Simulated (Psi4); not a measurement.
**SnH3 (SMILES [SnH3]) at UPBE0/def2-TZVP (core potential)**

Aim: the vertical doublet–quartet gap of SnH3 at UPBE0/def2-TZVP (core potential), from 2 runs. 

The results are computed with Psi4 1.11.

1 further run of the same task is left out (set aside as unsound or not needed).

### 1 Starting point

The species is SnH3 (4 atoms), meant as a doublet with charge 0. SMILES: `[SnH3]`. The shape is that of a PBE0-D4/def2-TZVP optimisation.

Bond lengths: Sn1–H2 1.715 Å, Sn1–H3 1.715 Å, Sn1–H4 1.715 Å. Angles: H2–Sn1–H3 109.6°, H2–Sn1–H4 109.6°, H3–Sn1–H4 109.6°.

### 2 Energy and gradient at UPBE0/def2-TZVP (core potential)

File h3sn.json:

```json
{
  "schema_name": "qcschema_input",
  "schema_version": 1,
  "molecule": {
    "schema_name": "qcschema_molecule",
    "schema_version": 2,
    "symbols": ["Sn", "H", "H", "H"],
    "geometry": [0.52950126, -0.39986605, -0.51343859, 1.99403901, 0.02078699, 2.34647293, -2.12594189, -2.21513696, -0.12094247, -0.29271858, 2.48026554, -1.75045331],
    "molecular_charge": 0,
    "molecular_multiplicity": 2,
    "fix_symmetry": "c1"
  },
  "driver": "gradient",
  "model": {
    "method": "pbe0",
    "basis": "def2-TZVP"
  },
  "keywords": {
    "reference": "uks",
    "puream": true,
    "e_convergence": 1e-09,
    "d_convergence": 1e-08,
    "scf_type": "pk",
    "dft_radial_points": 99,
    "dft_spherical_points": 590,
    "maxiter": 200,
    "scf_properties": ["MULLIKEN_CHARGES", "WIBERG_LOWDIN_INDICES", "QUADRUPOLE"]
  }
}
```

The run is started by

```
$ psi4 --qcschema h3sn.json -n 1 --memory 1600MB
```

stdout:

```text
[...]
    !!!  WARNING: ECP capability is in beta. Please check occupations closely.  !!!
[...]
  Running in c1 symmetry.
[...]
  Nuclear repulsion =   20.933398958520826
[...]
  Multiplicity = 2
[...]
  Nalpha       = 13
  Nbeta        = 12
[...]
    Number of basis functions: 68
[...]
 WARNING: Atomic UHF is not converging! Try casting from a smaller basis or call Rob at CCMST.
   -------------------------
[...]
   @UKS iter   1:  -215.89271054297208   -1.14324e+00   8.44512e-03 DIIS/ADIIS
[...]
   @UKS iter  11:  -216.04146093022553   -2.98428e-12   7.68906e-09 DIIS
[...]
   @S^2 Observed:                7.516203465E-01
[...]
  @UKS Final Energy:  -216.04146093022553
   => Energetics <=
    Nuclear Repulsion Energy =             20.9333989585208258
    One-Electron Energy =                -419.6362235073275997
    Two-Electron Energy =                 197.2449011666736851
    DFT Exchange-Correlation Energy =     -14.5835375480923997
    Empirical Dispersion Energy =           0.0000000000000000
    VV10 Nonlocal Energy =                  0.0000000000000000
    Total Energy =                       -216.0414609302255258
[...]
 Multipole Moments:
 ------------------------------------------------------------------------------------
     Multipole            Electronic (a.u.)      Nuclear  (a.u.)        Total (a.u.)
 ------------------------------------------------------------------------------------
 L = 1.  Multiply by 2.5417464519 to convert [e a0] to [Debye]
 Dipole X            :          1.6734074           -1.6005023            0.0729051
 Dipole Y            :         -1.2348667            1.1810334           -0.0538332
 Dipole Z            :         -1.6752923            1.6023052           -0.0729871
 Magnitude           :                                                    0.1163627
 L = 2.  Multiply by 1.3450342976 to convert [e a0^2] to [Debye ang]
 Quadrupole XX       :        -30.6445538            9.8126520          -20.8319019
 Quadrupole XY       :         -3.1882708            3.1123208           -0.0759500
[...]
  Mulliken Charges: (a.u.)
   Center  Symbol    Alpha    Beta     Spin     Total
       1    SN    11.37111 10.49664  0.87447  0.13226
       2     H     0.54296  0.50112  0.04184 -0.04409
       3     H     0.54296  0.50112  0.04184 -0.04408
       4     H     0.54297  0.50112  0.04185 -0.04409
   Total alpha = 13.00000, Total beta = 12.00000, Total charge = -0.00000
  Wiberg Bond Indices using Orthogonal Lowdin Orbitals:
  Total Bond Index:
  Irrep: 1 Size: 4 x 4
[...]
  -Total Gradient:
     Atom            X                  Y                   Z
    ------   -----------------  -----------------  -----------------
       1       -0.000003154901    -0.000011242233     0.000005311506
       2       -0.000013373841    -0.000000308676    -0.000014594128
       3        0.000018871264     0.000017595405     0.000001383227
       4       -0.000001376498    -0.000006623972     0.000008021623
[...]
```

The result, in JSON:

```text
{
 "driver": "gradient",
 "model": {
  "method": "pbe0",
  "basis": "def2-TZVP"
 },
 "success": true,
 "return_result": [-3.1549008397205314e-06, -1.124223310452338e-05, 5.3115059790928565e-06, -1.3373841182717783e-05, -3.0867559807842837e-07, -1.4594127593706152e-05, 1.8871263701411567e-05, 1.7595405299622446e-05, 1.3832273526772493e-06, -1.3764979734098848e-06, -6.623972111582943e-06, 8.021623245355047e-06],
 "properties": {
  "calcinfo_nbasis": 68,
  "calcinfo_nmo": 68,
  "calcinfo_nalpha": 13,
  "calcinfo_nbeta": 12,
  "calcinfo_natom": 4,
  "nuclear_repulsion_energy": 20.933398958520826,
  "return_energy": -216.04146093022553,
  "return_gradient": [-3.1549008397205314e-06, -1.124223310452338e-05, 5.3115059790928565e-06, -1.3373841182717783e-05, -3.0867559807842837e-07, -1.4594127593706152e-05, 1.8871263701411567e-05, 1.7595405299622446e-05, 1.3832273526772493e-06, -1.3764979734098848e-06, -6.623972111582943e-06, 8.021623245355047e-06],
  "scf_one_electron_energy": -419.6362235073276,
  "scf_two_electron_energy": 197.24490116667369,
  "scf_xc_energy": -14.5835375480924,
  "scf_dipole_moment": [0.07290511600710614, -0.05383323786081928, -0.07298709551582871],
  "scf_total_energy": -216.04146093022553,
  "scf_total_gradient": [-3.1549008397205314e-06, -1.124223310452338e-05, 5.3115059790928565e-06, -1.3373841182717783e-05, -3.0867559807842837e-07, -1.4594127593706152e-05, 1.8871263701411567e-05, 1.7595405299622446e-05, 1.3832273526772493e-06, -1.3764979734098848e-06, -6.623972111582943e-06, 8.021623245355047e-06],
  "scf_iterations": 11
 }
}
```

Run time: 9.6 s. Hardware: 1 thread of Intel Xeon 6975P-C (Granite Rapids), shared host; peak memory 0.66 GiB.

### 3 The quartet

File input.in:

```
memory 1600 mb

molecule {
  0 4
  Sn     0.280200    -0.211600    -0.271700
  H      1.055200     0.011000     1.241700
  H     -1.125000    -1.172200    -0.064000
  H     -0.154900     1.312500    -0.926300
  units angstrom
  symmetry c1
  no_reorient
  no_com
}

set basis def2-TZVP
set reference uks
set puream true
set e_convergence 1e-09
set d_convergence 1e-08
set scf_type pk
set dft_radial_points 99
set dft_spherical_points 590
set maxiter 200

E, wfn = gradient("pbe0", return_wfn=True)
oeprop(wfn, "MULLIKEN_CHARGES", "MAYER_INDICES", "LOWDIN_CHARGES", title="PBE0")
print_variables()
```

The run is started by

```
$ psi4 input.in input.out -n 1
```

input.out (excerpt; [...] marks lines left out):

```text
[...]
  Running in c1 symmetry.
[...]
  Nuclear repulsion =   20.933398960836097
[...]
  Multiplicity = 4
[...]
  Nalpha       = 14
  Nbeta        = 11
[...]
    Number of basis functions: 68
[...]
   @UKS iter   1:  -215.61351421442171   -8.74453e-01   8.75986e-03 DIIS/ADIIS
[...]
   @UKS iter  20:  -215.78447200012764   -4.66969e-11   8.14851e-09 DIIS
[...]
   @S^2 Observed:                3.754570147E+00
[...]
  @UKS Final Energy:  -215.78447200012764
   => Energetics <=
    Nuclear Repulsion Energy =             20.9333989608360973
    One-Electron Energy =                -418.8977497295070407
    Two-Electron Energy =                 196.7526681508905426
    DFT Exchange-Correlation Energy =     -14.5727893823472208
    Empirical Dispersion Energy =           0.0000000000000000
    VV10 Nonlocal Energy =                  0.0000000000000000
    Total Energy =                       -215.7844720001276357
[...]
 Multipole Moments:
 ------------------------------------------------------------------------------------
     Multipole            Electronic (a.u.)      Nuclear  (a.u.)        Total (a.u.)
 ------------------------------------------------------------------------------------
 L = 1.  Multiply by 2.5417464519 to convert [e a0] to [Debye]
 Dipole X            :        -11.1953442           11.2244063            0.0290620
 Dipole Y            :          8.8803622           -8.5111375            0.3692247
 Dipole Z            :         10.4374483          -10.8205718           -0.3831234
 Magnitude           :                                                    0.5328743
[...]
  -Total Gradient:
     Atom            X                  Y                   Z
    ------   -----------------  -----------------  -----------------
       1       -0.019284721387     0.090738762809    -0.050031300333
       2       -0.016154843261     0.001291746790    -0.009975320356
       3        0.009770676391     0.015360056525     0.005550615124
       4        0.025669873833    -0.107390879918     0.054455773441
[...]
  Mulliken Charges: (a.u.)
   Center  Symbol    Alpha    Beta     Spin     Total
       1    SN    11.87881 10.17047  1.70834 -0.04927
       2     H     0.61224  0.38943  0.22281 -0.00167
       3     H     0.61221  0.38946  0.22275 -0.00168
       4     H     0.89674  0.05064  0.84610  0.05262
   Total alpha = 14.00000, Total beta = 11.00000, Total charge = -0.00000
[...]
```

Run time: 14 s. Hardware: 1 thread of Intel Xeon 6975P-C (Granite Rapids), shared host; peak memory 0.67 GiB.

### 4 Results

At UPBE0/def2-TZVP (core potential):

| quantity | value |
| --- | --- |
| doublet: total energy | -216.04146 Eh |
| doublet: dipole moment | 0.30 D |
| doublet: HOMO energy (highest over α and β) | -6.14 eV |
| doublet: LUMO energy (lowest over α and β) | -3.05 eV |
| doublet: ⟨S²⟩ | 0.752 |
| doublet: largest force on an atom | 0.001 eV/Å |
| quartet: total energy | -215.78447 Eh |
| quartet: dipole moment | 1.35 D |
| quartet: HOMO energy (highest over α and β) | -2.33 eV |
| quartet: ⟨S²⟩ | 3.755 |
| quartet: largest force on an atom | 6.331 eV/Å |
| vertical energy of the quartet above the doublet | 6.993 eV |

What this shows: At this shape the quartet lies 6.99 eV (675 kJ/mol) above the doublet.
